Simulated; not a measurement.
# YbZn3P3: a trial structure relaxed

Aim: relax a trial structure of YbZn3P3 and see where it ends.

Program: an electronic-structure code. Level of theory: DFT PBE, scalar-relativistic, plane waves, PAW. These are calculated values, not measurements.

### 1 Starting point

The structure is cubic, space group Pm-3m (No. 221). Conventional cell: a = 5.175 Å, b = 5.175 Å, c = 5.175 Å, α = 90.00°, β = 90.00°, γ = 90.00°. Yb (site symmetry m-3m) has 6 Zn at 2.59 Å as nearest neighbours. Zn (site symmetry 4/mmm) is surrounded by 2 Yb at 2.59 Å and 4 P at 2.59 Å. P (site symmetry 4/mmm) is surrounded by 4 Zn at 2.59 Å.

As a file:

```
Yb Zn P
1.0
     5.17541    0.00000    0.00000
     0.00000    5.17541    0.00000
     0.00000    0.00000    5.17541
Yb Zn P
1 3 3
Direct
  0.00000 0.00000 0.00000
  0.50000 0.00000 0.00000
  0.00000 0.50000 0.00000
  0.00000 0.00000 0.50000
  0.00000 0.50000 0.50000
  0.50000 0.00000 0.50000
  0.50000 0.50000 0.00000
```

The cell is invented: random cell by space group and Wyckoff sites (Pm-3m, No. 221). Lengths come from tabulated atomic sizes and are only a guess.

### 2 Probe: one point on a coarse mesh

input.yaml reads:

```yaml
crystal:
  lattice:
    - [5.17540859, 0.0, 0.0]
    - [0.0, 5.17540859, 0.0]
    - [0.0, 0.0, 5.17540859]
  atoms:
    - { symbol: Yb, position: [0.0, 0.0, 0.0] }
    - { symbol: Zn, position: [0.5, 0.0, 0.0] }
    - { symbol: Zn, position: [0.0, 0.5, 0.0] }
    - { symbol: Zn, position: [0.0, 0.0, 0.5] }
    - { symbol: P, position: [0.0, 0.5, 0.5] }
    - { symbol: P, position: [0.5, 0.0, 0.5] }
    - { symbol: P, position: [0.5, 0.5, 0.0] }
basis:
  ecutwfc: 420
kpoints:
  mp_grid: { grid: [4, 4, 4] }
hamiltonian:
  xc: pbe
scf:
  occupations: { method: gaussian, width: 0.1 }
  lower_state_search: "off"
output:
  forces: true
  stress: true
  eigenvalues: true
```

The run is started by

```bash
$ dft run input.yaml --threads 1 --pin off --max-ram 2048MiB --backend cpu --events-out ev --progress --plain --runs-dir out
```

Log (excerpt; [...] marks lines left out):

```text
Warning: RAYON_NUM_THREADS=1 ignored (pool sized by the plan → 1); use --threads N
[...]
Pseudopotentials: kind: paw
Pseudopotential: Yb, paw, valence charge 24, recommended cutoff 420 eV (normal), Yb.paw
Pseudopotential: Zn, paw, valence charge 12, recommended cutoff 420 eV (normal), Zn.paw
Pseudopotential: P, paw, valence charge 5, recommended cutoff 420 eV (normal), P.paw
Functional definition: PBE
[...]
Crystal: 7 atoms, lattice volume = 138.623 Å³
Basis set: ecut = 420 eV, 2721 PW (Γ), exchange–correlation on 72×72×72 points (8 copies of the dense FFT grid, shifted against one another)
Bands: 45, of which v1, the nominal top of the filled ones, is band 38 counted from 1 (37 counted from 0)
Symmetry: 48 space group operations
[...]
Free energy (F): -26014.219625 eV
[...]
E sigma→0 (E₀):  -26014.199853 eV
Entropy (-TS):   -0.039543 eV (-5.649 meV/atom)
Fermi energy:    9.022776 eV
[...]
--- Forces (eV/Å), atoms counted from 1 ---
  atom   1  Yb    -0.00000000    -0.00000000     0.00000000
  atom   2  Zn     0.00000000    -0.00000000     0.00000000
  atom   3  Zn     0.00000000     0.00000000    -0.00000000
  atom   4  Zn     0.00000000     0.00000000     0.00000000
  atom   5  P      0.00000000     0.00000000     0.00000000
  atom   6  P      0.00000000    -0.00000000    -0.00000000
  atom   7  P      0.00000000    -0.00000000     0.00000000
[...]
--- Stress (GPa, compression-positive) ---
        3.894104       0.000000       0.000000
        0.000000       3.894104       0.000000
        0.000000       0.000000       3.894104
  P = ⅓ Tr σ = 3.8941 GPa (38.941 kbar)
--- Band table (eV; the first three rows and the last of 10) ---
[...]
```

Run time: 5 s. Hardware: 1 thread of Arm Neoverse V2, shared host; peak memory 0.4 GiB.

Read-out: pressure 3.9 GPa, largest force 0.00 eV/Å, gap on this mesh none (metal). A guess like this is first relaxed loosely on the coarse mesh.

### 3 Coarse relaxation

Changes to input.yaml since step 2:

```diff
@@ -26 +26,6 @@
   eigenvalues: true
+relax:
+  adjacent_minimum: "off"
+  f_tol: 0.04
+  max_steps: 70
+  cell: { stress_tol: 0.4 }
```

The run is started by

```bash
$ dft run input.yaml --threads 1 --pin off --max-ram 2048MiB --backend cpu --events-out ev --progress --plain --runs-dir out
```

Log:

```text
Warning: RAYON_NUM_THREADS=1 ignored (pool sized by the plan → 1); use --threads N
Engine: dft, aarch64-unknown-linux-gnu
[... 5 set-up lines as earlier in the session ...]
  parameter kappa = 0.804
  parameter beta = 0.06672455060314922
  exchange = pbe_x(kappa = kappa, mu = beta*pi^2/3)
  correlation = pbe_c(beta = beta)
Crystal: 7 atoms, lattice volume = 138.623 Å³
Basis set: ecut = 420 eV, 2721 PW (Γ), exchange–correlation on 72×72×72 points (8 copies of the dense FFT grid, shifted against one another)
Bands: 45, of which v1, the nominal top of the filled ones, is band 38 counted from 1 (37 counted from 0)
[... 1 set-up line as earlier in the session ...]
Space group: Pm-3m (ITA 221), of the structure as read, at distance tolerance 5.2e-5 Å
k-points: 10 of 64
Non-local potential: Yb, projectors of the file, l = 0: 3, l = 1: 2, l = 2: 2, l = 3: 3
Non-local potential: Zn, projectors of the file, l = 0: 2, l = 1: 2, l = 2: 3, l = 3: 1
Non-local potential: P, projectors of the file, l = 0: 2, l = 1: 2, l = 2: 2
PAW form: soft (Blöchl's): semilocal exchange-correlation on the pseudo side does not see the compensation charge
PAW one-centre angular grid: Yb, 590 points (default); XC on 64 Gauss nodes
PAW one-centre angular grid: Zn, 590 points (default); XC on 64 Gauss nodes
PAW one-centre angular grid: P, 110 points (default); XC on 64 Gauss nodes
Initial density: superposition of atomic densities (neutral atoms: chi_scale 0, normalization atom), corrected by the library's trained network
Initial wavefunctions: pseudopotential atomic-orbital guess
Functional: x = pbe(κ = 0.804, μ = 0.2195149727645171), c = pbe(β = 0.06672455060314922)
SCF iter   1: F=—  HF=-26014.238574 eV  |F-HF|=—  |Δ(HF+E_count)|=         —  Δρ=5.85e-3  dr2=5.81e-2  ethr=1.77e-3  ⟨swp⟩=9.1  Hψ=2134  notcnv=0
preconditioner: auto → Resta (q_TF=auto, 2.463 Å⁻¹)  ε∞=10.9  [insulator: Δε(μ)=0.120 eV  Ē_g=8.545 eV  σ=0.100 eV  W_gap=0.55  n_scr=32 (ndim 8)  ℏωp=26.9 eV  f_vac=0.006  D(μ)=7.28/eV (n_scr^D=80)  ε∞_Penn≈10.9]
SCF iter   2: F=—  HF=-26014.224855 eV  |F-HF|=—  |Δ(HF+E_count)|=   1.37e-2  Δρ=2.54e-3  dr2=1.44e-2  ethr=7.74e-5  ⟨swp⟩=2.0  Hψ=791  notcnv=0
preconditioner: auto → Kerker (q_TF=auto, 2.463 Å⁻¹)  [metal: Δε(μ)=0.102 eV  Ē_g=8.534 eV  σ=0.100 eV  W_gap=0.50  n_scr=32 (ndim 8)  ℏωp=26.9 eV  f_vac=0.007  D(μ)=7.75/eV (n_scr^D=80)]
SCF iter   3: F=—  HF=-26014.220701 eV  |F-HF|=—  |Δ(HF+E_count)|=   4.15e-3  Δρ=1.28e-3  dr2=4.54e-3  ethr=1.92e-5  ⟨swp⟩=1.4  Hψ=508  notcnv=0
SCF iter   4: F=—  HF=-26014.219585 eV  |F-HF|=—  |Δ(HF+E_count)|=   1.12e-3  Δρ=4.78e-4  dr2=6.93e-4  ethr=6.05e-6  ⟨swp⟩=2.0  Hψ=733  notcnv=0
SCF iter   5: F=—  HF=-26014.219620 eV  |F-HF|=—  |Δ(HF+E_count)|=   3.58e-5  Δρ=1.99e-4  dr2=1.39e-4  ethr=9.24e-7  ⟨swp⟩=2.2  Hψ=609  notcnv=0
SCF iter   6: F=—  HF=-26014.219672 eV  |F-HF|=—  |Δ(HF+E_count)|=   5.21e-5  Δρ=1.26e-4  dr2=1.92e-5  ethr=1.85e-7  ⟨swp⟩=2.0  Hψ=745  notcnv=0  defer=1
SCF iter   7: F=—  HF=-26014.219627 eV  |F-HF|=—  |Δ(HF+E_count)|=   4.53e-5  Δρ=1.06e-4  dr2=1.11e-5  ethr=2.56e-8  ⟨swp⟩=2.4  Hψ=824  notcnv=0
SCF iter   8: F=—  HF=-26014.219624 eV  |F-HF|=—  |Δ(HF+E_count)|=   3.66e-6  Δρ=2.16e-5  dr2=6.48e-7  ethr=1.48e-8  ⟨swp⟩=2.0  Hψ=673  notcnv=0  defer=1
SCF iter   9: F=—  HF=-26014.219625 eV  |F-HF|=—  |Δ(HF+E_count)|=   1.35e-6  Δρ=7.60e-6  dr2=7.60e-8  ethr=1.33e-10  ⟨swp⟩=9.0  Hψ=2906  notcnv=0
SCF iter  10: F=-26014.219625 eV  HF=-26014.219625 eV  |F-HF|=8.92e-9  |Δ(HF+E_count)|=   1.15e-7  Δρ=2.62e-6  dr2=9.74e-9  ethr=1.01e-10  ⟨swp⟩=4.8  Hψ=1656  notcnv=0
SCF 1 converged in 10 iterations: F = -26014.219625 eV  dr2 = 9.74e-9
relax step   1: F+E_penalty+E_count = -26014.21962497 eV  Δ(F+E_penalty+E_count) = +0.000e0 eV  max|allowed force component| = 1.819e-29 eV/Å  Δτ_max = 0.0000 Å  P = +3.894 GPa  Ω = 138.623 Å³  (10 SCF iters, dr2 threshold 1.00e-7 eV, accepted)
Crystal: 7 atoms, lattice volume = 146.421 Å³
Basis set: ecut = 420 eV, 2897 PW (Γ), exchange–correlation on 72×72×72 points (8 copies of the dense FFT grid, shifted against one another)
Initial density: handed on by an earlier stage of this run
Initial wavefunctions: those handed on with the density
iter 1 solved again at ethr=6.16e-5 eV; its pass at ethr=3.10e-3 eV (dr2=4.62e-2 eV) is discarded
SCF iter   1: F=—  HF=-26014.333425 eV  |F-HF|=—  |Δ(HF+E_count)|=         —  Δρ=4.16e-3  dr2=4.68e-2  ethr=6.16e-5  ⟨swp⟩=1.6  Hψ=2521  notcnv=0
preconditioner: auto → LDOS  [metal: Δε(μ)=0.083 eV  Ē_g=8.394 eV  σ=0.100 eV  W_gap=0.40  n_scr=32 (ndim 8)  ℏωp=26.2 eV  f_vac=0.014  D(μ)=7.97/eV (n_scr^D=80)  β→1.0]
SCF iter   2: F=—  HF=-26014.374271 eV  |F-HF|=—  |Δ(HF+E_count)|=   4.08e-2  Δρ=2.64e-2  dr2=9.72e-1  ethr=6.16e-5  ⟨swp⟩=3.0  Hψ=1008  notcnv=0  recentre
SCF iter   3: F=—  HF=-26014.329577 eV  |F-HF|=—  |Δ(HF+E_count)|=   4.47e-2  Δρ=3.60e-3  dr2=4.57e-2  ethr=6.16e-5  ⟨swp⟩=2.4  Hψ=1076  notcnv=0  defer=6
SCF iter   4: F=—  HF=-26014.325803 eV  |F-HF|=—  |Δ(HF+E_count)|=   3.77e-3  Δρ=1.67e-3  dr2=7.13e-3  ethr=6.09e-5  ⟨swp⟩=1.0  Hψ=440  notcnv=0  defer=6
SCF iter   5: F=—  HF=-26014.325291 eV  |F-HF|=—  |Δ(HF+E_count)|=   5.12e-4  Δρ=9.04e-4  dr2=1.22e-3  ethr=9.51e-6  ⟨swp⟩=1.6  Hψ=496  notcnv=0  defer=6
SCF iter   6: F=—  HF=-26014.325367 eV  |F-HF|=—  |Δ(HF+E_count)|=   7.64e-5  Δρ=6.20e-4  dr2=5.53e-4  ethr=1.63e-6  ⟨swp⟩=2.5  Hψ=802  notcnv=0  defer=6
SCF iter   7: F=—  HF=-26014.325270 eV  |F-HF|=—  |Δ(HF+E_count)|=   9.68e-5  Δρ=9.29e-5  dr2=1.28e-5  ethr=7.38e-7  ⟨swp⟩=2.2  Hψ=572  notcnv=0  defer=6
SCF iter   8: F=—  HF=-26014.325204 eV  |F-HF|=—  |Δ(HF+E_count)|=   6.60e-5  Δρ=2.64e-4  dr2=1.02e-4  ethr=1.71e-8  ⟨swp⟩=2.8  Hψ=863  notcnv=0  defer=6
SCF iter   9: F=—  HF=-26014.325201 eV  |F-HF|=—  |Δ(HF+E_count)|=   2.82e-6  Δρ=1.85e-4  dr2=4.98e-5  ethr=1.71e-8  ⟨swp⟩=2.2  Hψ=771  notcnv=0  defer=6
SCF iter  10: F=—  HF=-26014.325199 eV  |F-HF|=—  |Δ(HF+E_count)|=   2.37e-6  Δρ=1.01e-4  dr2=1.63e-5  ethr=1.71e-8  ⟨swp⟩=1.0  Hψ=440  notcnv=0  defer=6
SCF iter  11: F=—  HF=-26014.325198 eV  |F-HF|=—  |Δ(HF+E_count)|=   1.10e-6  Δρ=2.50e-5  dr2=1.04e-6  ethr=1.71e-8  ⟨swp⟩=1.1  Hψ=442  notcnv=0  defer=6
SCF iter  12: F=-26014.325198 eV  HF=-26014.325198 eV  |F-HF|=1.97e-7  |Δ(HF+E_count)|=   1.46e-8  Δρ=7.08e-6  dr2=7.76e-8  ethr=9.33e-10  ⟨swp⟩=9.0  Hψ=2366  notcnv=0
SCF 2 converged in 12 iterations: F = -26014.325198 eV  dr2 = 7.76e-8
relax step   2: F+E_penalty+E_count = -26014.32519773 eV  Δ(F+E_penalty+E_count) = -1.056e-1 eV  max|allowed force component| = 4.087e-29 eV/Å  Δτ_max = 0.0000 Å  P = +0.713 GPa  Ω = 146.421 Å³  energy of the carried Pulay correction = -2.799e-3 eV  (12 SCF iters, dr2 threshold 7.00e-7 eV, accepted)
Crystal: 7 atoms, lattice volume = 148.290 Å³
Basis set: ecut = 420 eV, 2945 PW (Γ), exchange–correlation on 72×72×72 points (8 copies of the dense FFT grid, shifted against one another)
iter 1 solved again at ethr=4.00e-6 eV; its pass at ethr=3.10e-3 eV (dr2=3.00e-3 eV) is discarded
SCF iter   1: F=—  HF=-26014.329605 eV  |F-HF|=—  |Δ(HF+E_count)|=         —  Δρ=9.20e-4  dr2=2.51e-3  ethr=4.00e-6  ⟨swp⟩=3.1  Hψ=2377  notcnv=0
preconditioner: auto → LDOS  [metal: Δε(μ)=0.099 eV  Ē_g=8.324 eV  σ=0.100 eV  W_gap=0.50  n_scr=32 (ndim 8)  ℏωp=26.1 eV  f_vac=0.014  D(μ)=8.21/eV (n_scr^D=80)  β→1.0]
SCF iter   2: F=—  HF=-26014.331122 eV  |F-HF|=—  |Δ(HF+E_count)|=   1.52e-3  Δρ=3.62e-3  dr2=1.75e-2  ethr=3.35e-6  ⟨swp⟩=3.0  Hψ=981  notcnv=0  recentre
SCF iter   3: F=—  HF=-26014.329403 eV  |F-HF|=—  |Δ(HF+E_count)|=   1.72e-3  Δρ=7.87e-4  dr2=2.32e-3  ethr=3.35e-6  ⟨swp⟩=2.6  Hψ=879  notcnv=0
SCF iter   4: F=—  HF=-26014.329204 eV  |F-HF|=—  |Δ(HF+E_count)|=   1.99e-4  Δρ=2.49e-4  dr2=1.11e-4  ethr=3.10e-6  ⟨swp⟩=1.1  Hψ=451  notcnv=0
SCF iter   5: F=—  HF=-26014.329136 eV  |F-HF|=—  |Δ(HF+E_count)|=   6.72e-5  Δρ=4.14e-4  dr2=2.39e-4  ethr=1.48e-7  ⟨swp⟩=2.0  Hψ=791  notcnv=0
SCF iter   6: F=—  HF=-26014.329121 eV  |F-HF|=—  |Δ(HF+E_count)|=   1.53e-5  Δρ=1.40e-4  dr2=2.20e-5  ethr=1.48e-7  ⟨swp⟩=2.0  Hψ=522  notcnv=0
SCF iter   7: F=—  HF=-26014.329121 eV  |F-HF|=—  |Δ(HF+E_count)|=   3.60e-7  Δρ=1.33e-5  dr2=2.09e-7  ethr=9.33e-10  ⟨swp⟩=6.5  Hψ=2892  notcnv=0
SCF iter   8: F=—  HF=-26014.329121 eV  |F-HF|=—  |Δ(HF+E_count)|=   3.32e-8  Δρ=5.43e-5  dr2=4.58e-6  ethr=2.78e-10  ⟨swp⟩=7.5  Hψ=2010  notcnv=0
SCF iter   9: F=—  HF=-26014.329120 eV  |F-HF|=—  |Δ(HF+E_count)|=   2.47e-7  Δρ=2.90e-5  dr2=1.38e-6  ethr=2.78e-10  ⟨swp⟩=2.0  Hψ=810  notcnv=0
SCF iter  10: F=-26014.329120 eV  HF=-26014.329120 eV  |F-HF|=8.84e-8  |Δ(HF+E_count)|=   1.01e-7  Δρ=7.55e-6  dr2=9.23e-8  ethr=2.78e-10  ⟨swp⟩=4.9  Hψ=1707  notcnv=0
SCF 3 converged in 10 iterations: F = -26014.329120 eV  dr2 = 9.23e-8
relax step   3: F+E_penalty+E_count = -26014.32912025 eV  Δ(F+E_penalty+E_count) = -3.923e-3 eV  max|allowed force component| = 1.589e-29 eV/Å  Δτ_max = 0.0000 Å  P = +0.078 GPa  Ω = 148.290 Å³  energy of the carried Pulay correction = -3.447e-3 eV  (10 SCF iters, dr2 threshold 7.00e-7 eV, accepted)
Initial wavefunctions: pseudopotential atomic-orbital guess (no wavefunctions were taken with the density)
iter 1 solved again at ethr=2.74e-6 eV; its pass at ethr=3.10e-3 eV (dr2=2.05e-3 eV) is discarded
SCF iter   1: F=—  HF=-26014.329776 eV  |F-HF|=—  |Δ(HF+E_count)|=         —  Δρ=4.48e-4  dr2=8.81e-6  ethr=2.74e-6  ⟨swp⟩=3.1  Hψ=3172  notcnv=0
eigensolver tolerance schedule: the retry pair's looser diagonalisation over-reported the residual by 231.79 of it (diagonalisation noise at 0.26 of the residual, at the tolerance the schedule requests for it); recorded, not acted on — ethr = c·dr2/N_el stays at c = 1.0e-1
preconditioner: auto → LDOS  [metal: Δε(μ)=0.091 eV  Ē_g=8.316 eV  σ=0.100 eV  W_gap=0.47  n_scr=32 (ndim 8)  ℏωp=26.1 eV  f_vac=0.014  D(μ)=8.21/eV (n_scr^D=80)  β→1.0]
SCF iter   2: F=—  HF=-26014.332904 eV  |F-HF|=—  |Δ(HF+E_count)|=   3.13e-3  Δρ=5.67e-4  dr2=4.79e-4  ethr=1.18e-8  ⟨swp⟩=3.0  Hψ=1160  notcnv=0
SCF iter   3: F=—  HF=-26014.332885 eV  |F-HF|=—  |Δ(HF+E_count)|=   1.96e-5  Δρ=4.90e-4  dr2=2.80e-4  ethr=1.18e-8  ⟨swp⟩=3.0  Hψ=925  notcnv=0
SCF iter   4: F=—  HF=-26014.332852 eV  |F-HF|=—  |Δ(HF+E_count)|=   3.24e-5  Δρ=8.52e-5  dr2=9.48e-6  ethr=1.18e-8  ⟨swp⟩=3.0  Hψ=908  notcnv=0
SCF iter   5: F=—  HF=-26014.332852 eV  |F-HF|=—  |Δ(HF+E_count)|=   5.22e-9  Δρ=1.30e-4  dr2=2.66e-5  ethr=1.18e-8  ⟨swp⟩=2.0  Hψ=748  notcnv=0  recentre
SCF iter   6: F=—  HF=-26014.332846 eV  |F-HF|=—  |Δ(HF+E_count)|=   6.17e-6  Δρ=2.20e-5  dr2=7.29e-7  ethr=1.18e-8  ⟨swp⟩=2.0  Hψ=524  notcnv=0
SCF iter   7: F=—  HF=-26014.332849 eV  |F-HF|=—  |Δ(HF+E_count)|=   3.12e-6  Δρ=4.56e-6  dr2=3.56e-8  ethr=9.72e-10  ⟨swp⟩=2.0  Hψ=712  notcnv=0
SCF iter   8: F=-26014.332849 eV  HF=-26014.332849 eV  |F-HF|=3.33e-9  |Δ(HF+E_count)|=   1.27e-8  Δρ=1.52e-6  dr2=4.10e-9  ethr=5.97e-12  ⟨swp⟩=6.3  Hψ=2608  notcnv=0
SCF 4 converged in 8 iterations: F = -26014.332849 eV  dr2 = 4.10e-9
relax step   4: F+E_penalty+E_count = -26014.33284906 eV  Δ(F+E_penalty+E_count) = -3.729e-3 eV  max|allowed force component| = 9.573e-30 eV/Å  Δτ_max = 0.0000 Å  P = +0.089 GPa  Ω = 148.290 Å³  stress off target by 8.87e-2 GPa  SCF on the basis re-selected at this cell (its energy is not comparable with the rows above)  (8 SCF iters)
basis re-selected at this cell: Δ(F+E_penalty+E_count) = -3.729e-3 eV, ΔP = +0.011 GPa vs the last step (what re-selecting the basis moved, of the pressure what is left beyond the Pulay correction that the steps carried, after the strain that the cell walked since its last selection, with what the two solves' SCF thresholds leave and, on support functions, any second-order correction that the steps lacked; it is no measure of the basis error at this ecutwfc). This SCF's stress stands 8.87e-2 GPa from its target on what of the cell is left free (relax.cell.stress_tol is 4.00e-1 GPa) and its largest allowed force component is 9.57e-30 eV/Å (relax.f_tol is 4.00e-2 eV/Å): within both
SCF converged after 8 iterations
Free energy (F): -26014.332849 eV
Harris-Foulkes:  -26014.332849 eV  (|F-HF|=3.33e-9)
Internal energy: -26014.291826 eV  (E = F + TS)
E sigma→0 (E₀):  -26014.312338 eV
Entropy (-TS):   -0.041023 eV (-5.860 meV/atom)
Fermi energy:    8.141704 eV
--- Per-component energies (eV) ---
  E_band       = 22.654468
  E_kinetic    = 950.355629
  E_local      = -13986.515030  (includes V_loc(G=0)·N_el)
  E_nonlocal   = 2481.745221
  E_hartree    = 6096.264353
  E_xc         = -755.635433
  E_vxc        = -536.471022  (∫ρ·V_xc dr)
  E_paw        = -14534.625757  (= ΣΔE_a)
  E_vpaw       = -1078.984435  (= ΣTr[D̂ρ^β])
  E_aug_tail   = -0.001049  (compensation charges beyond the density's cutoff)
  E_ewald      = -6265.879760
  E_smearing   = -0.041023  (= −TS)
  E_closure    = 0.000000  (closes the sum)
  Σ components = -26014.332849   (vs F -26014.332849, Δ=0.00e0)
--- Forces (eV/Å), atoms counted from 1 ---
  atom   1  Yb    -0.00000000    -0.00000000     0.00000000
  atom   2  Zn    -0.00000000     0.00000000     0.00000000
  atom   3  Zn     0.00000000     0.00000000     0.00000000
  atom   4  Zn     0.00000000    -0.00000000    -0.00000000
  atom   5  P      0.00000000     0.00000000    -0.00000000
  atom   6  P      0.00000000    -0.00000000     0.00000000
  atom   7  P     -0.00000000    -0.00000000     0.00000000
  max |Σ_I F_I| component: 3.76e-30 eV/Å
--- Stress (GPa, compression-positive) ---
        0.088735       0.000000      -0.000000
        0.000000       0.088735       0.000000
       -0.000000       0.000000       0.088735
  P = ⅓ Tr σ = 0.0887 GPa (0.887 kbar)
--- Band table (eV; the first three rows and the last of 10) ---
  k-point 0: bands = ["-43.5450", "-16.0496", "-16.0496", "-16.0496", "-3.2498", "-1.6668", "-1.6668", "0.2596", "0.3303", "0.3303", "0.4087", "0.4087", "0.4087", "0.6865", "0.6865", "0.6865", "0.8006", "0.8241", "0.8241", "0.8241", "1.3293", "1.3293", "4.2266", "4.2266", "4.2266", "5.5715", "5.8590", "5.8590", "5.9520", "5.9520", "5.9520", "7.6022", "7.6022", "7.6022", "7.7068", "7.7385", "7.7385", "7.7385", "8.3949", "8.3949", "8.3949", "10.4332", "10.4332", "10.4332", "12.7493"]
  k-point 1: bands = ["-43.5449", "-16.0609", "-16.0497", "-16.0497", "-3.0119", "-1.8559", "-1.5330", "0.2826", "0.3267", "0.4116", "0.4140", "0.4446", "0.4446", "0.6457", "0.6457", "0.6865", "0.7508", "0.8161", "0.8161", "0.8220", "0.9951", "1.2741", "3.8564", "4.1775", "4.4449", "4.4449", "5.6875", "5.6875", "6.0959", "6.7688", "7.6044", "7.6044", "7.6096", "7.6361", "7.7059", "7.7072", "7.7072", "8.2005", "8.2005", "8.3332", "8.5336", "10.5294", "10.8525", "10.8525", "10.8892"]
  k-point 2: bands = ["-43.5448", "-16.0721", "-16.0498", "-16.0498", "-2.4974", "-2.3350", "-1.3747", "0.2879", "0.3180", "0.4145", "0.5095", "0.5095", "0.5615", "0.5758", "0.5758", "0.6587", "0.6711", "0.6866", "0.8087", "0.8087", "0.8198", "1.2149", "3.5725", "3.7606", "4.8891", "4.8891", "5.1839", "5.1839", "6.4331", "7.4118", "7.6067", "7.6067", "7.6566", "7.6870", "7.6870", "7.7049", "7.7891", "8.0766", "8.0766", "8.4551", "10.1204", "10.5019", "10.6390", "11.2528", "11.2528"]
  k-point 9: bands = ["-43.5443", "-16.0721", "-16.0721", "-16.0721", "-1.6872", "-1.6872", "-1.6872", "0.3779", "0.3779", "0.3779", "0.4848", "0.4848", "0.4848", "0.5346", "0.5346", "0.5346", "0.6615", "0.7090", "0.7090", "0.7090", "0.8477", "0.8477", "2.6211", "2.6211", "2.6211", "5.1179", "5.4530", "7.6456", "7.6456", "7.6456", "7.6483", "7.6483", "7.6483", "7.7210", "8.5994", "8.5994", "8.5994", "8.9383", "8.9383", "8.9999", "8.9999", "9.8560", "9.8560", "9.8560", "12.3944"]
--- Relaxed structure (3 steps of the walk, 3 accepted, 1 SCFs on fresh bases) ---
  F+E_penalty+E_count = -26014.33284906 eV   max|allowed force component| = 9.573e-30 eV/Å   (the final SCF, on the basis selected at the relaxed cell)
  cell:  # Å, volume = 148.2898 Å³
    - [5.29302234395962, 5.777789833161707e-34, 2.5679065925163143e-34]
    - [6.41976648129079e-35, 5.29302234395962, 1.2839532962581572e-34]
    - [2.5679065925163143e-34, 1.2839532962581572e-34, 5.29302234395962]
  atoms:
    - { symbol: Yb, position: [-3.290833228413892e-46, -6.486980713494175e-47, -6.849606964559066e-48] }
    - { symbol: Zn, position: [0.5, 1.7205120991805482e-46, -1.2487156725550738e-47] }
    - { symbol: Zn, position: [-6.396460504192643e-47, 0.5, -1.248982949026083e-47] }
    - { symbol: Zn, position: [-1.0909156440712306e-46, -7.614973935523675e-47, 0.5] }
    - { symbol: P, position: [1.1090904440998575e-46, 0.5, 0.5] }
    - { symbol: P, position: [0.5, -8.461973072151891e-48, 0.5] }
    - { symbol: P, position: [0.5, 0.5, -2.0943784268282445e-47] }
```

Run time: 23 s. Hardware: 1 thread of Arm Neoverse V2, shared host; peak memory 0.42 GiB.

Relaxation path:

```csv
step,E - E(step 1) (eV/cell),largest force component (eV/Å),pressure (GPa),volume (Å³)
1,0.0000,0.0000,3.89,138.62
2,-0.1056,0.0000,0.71,146.42
3,-0.1095,0.0000,0.08,148.29
4,-0.1132,0.0000,0.09,148.29
```

Step 1 is the start. Step 4 repeats the geometry before it on a plane-wave basis chosen anew for that cell, so its energy need not be comparable with the rows above.

|  | before | after | change |
| --- | --- | --- | --- |
| a (Å) | 5.175 | 5.293 | +2.3 % |
| b (Å) | 5.175 | 5.293 | +2.3 % |
| c (Å) | 5.175 | 5.293 | +2.3 % |
| volume (Å³/atom) | 19.80 | 21.18 | +7.0 % |
| shortest distance (Å) | 2.588 | 2.647 | +2.3 % |
| space group (0.01 Å) | Pm-3m | Pm-3m | same |

Forces and stress were held to the start's 48 operations: a distortion of lower symmetry was not tested.

[end of part 1 of 2]
